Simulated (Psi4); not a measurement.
# CH4FGeN (SMILES [H]/N=[C](/F)[GeH3]): wB97X/6-31G(d) (spherical functions)

Aim: the vertical singlet–triplet gap of CH4FGeN at wB97X/6-31G* (spherical functions), from 2 runs. 

The results are computed with Psi4 1.11.

1 further run of the same task is left out (set aside as unsound or not needed). Runs told in other sessions of the task aren't counted.

### Step 1. The molecule

CH4FGeN has 8 atoms, charge 0, and is taken as a singlet. SMILES: `[H]/N=[C](/F)[GeH3]`. Geometry: relaxed at PBE0-D4/def2-TZVP.

Bond lengths: N1–C2 1.246 Å, C2–F3 1.346 Å, C2–Ge4 1.978 Å, N1–H5 1.016 Å, Ge4–H6 1.532 Å, Ge4–H7 1.534 Å, Ge4–H8 1.532 Å. Angles: N1–C2–F3 117.4°, N1–C2–Ge4 131.1°, F3–C2–Ge4 111.5°, C2–N1–H5 111.2°, C2–Ge4–H6 108.9°, C2–Ge4–H7 106.6°, C2–Ge4–H8 108.9°, H6–Ge4–H7 111.0°, H6–Ge4–H8 110.4°, H7–Ge4–H8 111.0°.

### Step 2. The energy at wB97X/6-31G(d) (spherical functions)

Contents of calc.py:

```python
import psi4

psi4.set_memory('2200 MB')
psi4.set_num_threads(1)
psi4.core.set_output_file('run.log', False)

m = psi4.geometry("""
0 1
N      1.895900     0.222300    -0.348500
C      0.908100     0.027300     0.385600
F      1.137400    -0.127100     1.702400
Ge    -1.019900    -0.103800    -0.035500
H      1.617200     0.325400    -1.319900
H     -1.766200     1.006900     0.710300
H     -1.149700     0.071600    -1.553900
H     -1.530700    -1.479600     0.403700
units angstrom
symmetry c1
""")

options = {'basis': '6-31G*', 'puream': True, 'e_convergence': 1e-09, 'd_convergence': 1e-08, 'scf_type': 'pk', 'dft_radial_points': 99, 'dft_spherical_points': 590}
psi4.set_options(options)

result, w = psi4.energy("wb97x", return_wfn=True)
psi4.oeprop(w, "DIPOLE", "MULLIKEN_CHARGES", "WIBERG_LOWDIN_INDICES", title="WB97X")
print(f'wb97x energy: {result:.10f} Eh')
```

On the command line:

```console
python calc.py
```

run.log:

```text
[...]
  Running in c1 symmetry.
[...]
  Nuclear repulsion =  257.992179624617791
[...]
  Multiplicity = 1
[...]
  Nalpha       = 29
  Nbeta        = 29
[...]
    Number of basis functions: 82
[...]
   @RKS iter   1: -2270.25575454920454   -2.30694e+00   3.31743e-02 DIIS/ADIIS
[...]
   @RKS iter  13: -2271.78055759801146   -3.18323e-12   2.92573e-09 DIIS
[...]
    Orbital Energies [Eh]
    ---------------------
    Doubly Occupied:
       1A   -398.559877     2A    -49.849547     3A    -44.374025
       4A    -44.373725     5A    -44.373689     6A    -24.762448
       7A    -14.405316     8A    -10.388381     9A     -6.358614
      10A     -4.532604    11A     -4.531852    12A     -4.531629
      13A     -1.350668    14A     -1.343884    15A     -1.343376
      16A     -1.341974    17A     -1.341242    18A     -1.340805
      19A     -1.045748    20A     -0.754532    21A     -0.705433
      22A     -0.620677    23A     -0.581101    24A     -0.567452
      25A     -0.489875    26A     -0.466877    27A     -0.457078
      28A     -0.416349    29A     -0.377885
[...]
  @RKS Final Energy: -2271.78055759801146
   => Energetics <=
    Nuclear Repulsion Energy =            257.9921796246177905
    One-Electron Energy =               -3674.3819700109652331
    Two-Electron Energy =                1224.1573658827530835
    DFT Exchange-Correlation Energy =     -79.5481330944165848
    Empirical Dispersion Energy =           0.0000000000000000
    VV10 Nonlocal Energy =                  0.0000000000000000
    Total Energy =                      -2271.7805575980110007
[...]
 Multipole Moments:
 ------------------------------------------------------------------------------------
     Multipole            Electronic (a.u.)      Nuclear  (a.u.)        Total (a.u.)
 ------------------------------------------------------------------------------------
 L = 1.  Multiply by 2.5417464519 to convert [e a0] to [Debye]
 Dipole X            :         -5.8232803            4.8042873           -1.0189930
 Dipole Y            :         -0.6767824            0.6620271           -0.0147553
 Dipole Z            :          0.8106276           -1.4420851           -0.6314576
 Magnitude           :                                                    1.1988758
[...]
  Mulliken Charges: (a.u.)
   Center  Symbol    Alpha    Beta     Spin     Total
       1     N     3.74622  3.74622  0.00000 -0.49244
       2     C     2.78924  2.78924  0.00000  0.42151
       3     F     4.63915  4.63915  0.00000 -0.27831
       4    GE    16.04657 16.04657  0.00000 -0.09314
       5     H     0.33925  0.33925  0.00000  0.32150
       6     H     0.47682  0.47682  0.00000  0.04637
       7     H     0.48598  0.48598  0.00000  0.02804
       8     H     0.47676  0.47676  0.00000  0.04647
   Total alpha = 29.00000, Total beta = 29.00000, Total charge = -0.00000
[...]
```

The script printed:

```text
wb97x energy: -2271.7805575980 Eh
```

Run time: 17 s. Hardware: 1 thread of Intel Xeon Platinum 8488C (Sapphire Rapids), shared host; peak memory 1.2 GiB.

### Step 3. The triplet: energy and gradient at U-wB97X/6-31G(d) (spherical functions)

Contents of job.inp:

```
memory 2.2 GB

molecule geom {
  0 3
  N
  C 1 1.246064
  F 2 1.345504 1 117.35015
  Ge 2 1.977801 1 131.12572 3 179.97709
  H 1 1.015835 2 111.20808 3 179.99373
  H 4 1.531939 2 108.85543 1 -119.12724
  H 4 1.533999 6 110.96278 2 -117.00607
  H 4 1.531874 6 110.43461 7 -123.51613
  units angstrom
  symmetry c1
}

set {
  basis 6-31G*
  reference uks
  puream true
  e_convergence 1e-09
  d_convergence 1e-08
  scf_type pk
  dft_radial_points 99
  dft_spherical_points 590
  maxiter 100
}

result, w = gradient('wb97x', return_wfn=True)
oeprop(w, 'WIBERG_LOWDIN_INDICES', 'DIPOLE', 'MAYER_INDICES')
```

On the command line:

```console
psi4 -i job.inp -o job.out -n 1
```

job.out:

```text
[...]
  Running in c1 symmetry.
[...]
  Nuclear repulsion =  257.992174955885957
[...]
  Multiplicity = 3
[...]
  Nalpha       = 30
  Nbeta        = 28
[...]
    Number of basis functions: 82
[...]
   @UKS iter   1: -2270.15858543327158   -2.20978e+00   3.26938e-02 DIIS/ADIIS
[...]
   @UKS iter  17: -2271.59394432806221   -4.54747e-12   7.48666e-09 DIIS
[...]
   @S^2 Observed:                2.008220807E+00
[...]
  @UKS Final Energy: -2271.59394432806221
   => Energetics <=
    Nuclear Repulsion Energy =            257.9921749558859574
    One-Electron Energy =               -3674.4539095665477362
    Two-Electron Energy =                1224.4363249240689129
    DFT Exchange-Correlation Energy =     -79.5685346414696539
    Empirical Dispersion Energy =           0.0000000000000000
    VV10 Nonlocal Energy =                  0.0000000000000000
    Total Energy =                      -2271.5939443280626620
  UHF NO Occupations:
  HONO-2 :   28  A 1.9978570
  HONO-1 :   29  A 1.0000000
[...]
  -Total Gradient:
     Atom            X                  Y                   Z
    ------   -----------------  -----------------  -----------------
       1       -0.000044037784    -0.054592372676     0.121186920312
       2        0.000170697713     0.017256912735    -0.149499242209
       3       -0.000025237395     0.017962443385    -0.017558821302
       4       -0.000006499360     0.009591198471     0.020092085898
       5        0.000026414573     0.011437405497     0.031929462163
       6       -0.002876923693     0.000253536735    -0.003432661004
       7       -0.000015926633    -0.002343447952     0.000630583833
       8        0.002772118086     0.000443304383    -0.003333202638
[...]
 Multipole Moments:
 ------------------------------------------------------------------------------------
     Multipole            Electronic (a.u.)      Nuclear  (a.u.)        Total (a.u.)
 ------------------------------------------------------------------------------------
 L = 1.  Multiply by 2.5417464519 to convert [e a0] to [Debye]
 Dipole X            :         -0.0000995           -0.0006345           -0.0007339
 Dipole Y            :          2.6415938           -1.7103004            0.9312934
 Dipole Z            :          4.6300211           -4.7617152           -0.1316941
 Magnitude           :                                                    0.9405590
[...]
```

Wall time 38 s (1 thread of Intel Xeon Platinum 8488C (Sapphire Rapids), shared host); peak memory 1.2 GiB.

### Step 4. What came out

At wB97X/6-31G* (spherical functions):

| quantity | value |
| --- | --- |
| singlet: total energy | -2271.78056 Eh |
| singlet: dipole moment | 3.05 D |
| singlet: HOMO energy | -10.28 eV |
| singlet: LUMO energy | 2.14 eV |
| singlet: HOMO–LUMO gap | 12.42 eV |
| triplet: total energy | -2271.59394 Eh |
| triplet: dipole moment | 2.39 D |
| triplet: HOMO energy (highest over α and β) | -5.21 eV |
| triplet: LUMO energy (lowest over α and β) | -2.82 eV |
| triplet: ⟨S²⟩ | 2.008 |
| triplet: largest force on an atom | 7.739 eV/Å |
| vertical energy of the triplet above the singlet | 5.078 eV |

At this shape the triplet lies 5.08 eV (490 kJ/mol) above the singlet. Mulliken charges (singlet) run from -0.49 on N1 to +0.42 on C2; they depend strongly on the basis.
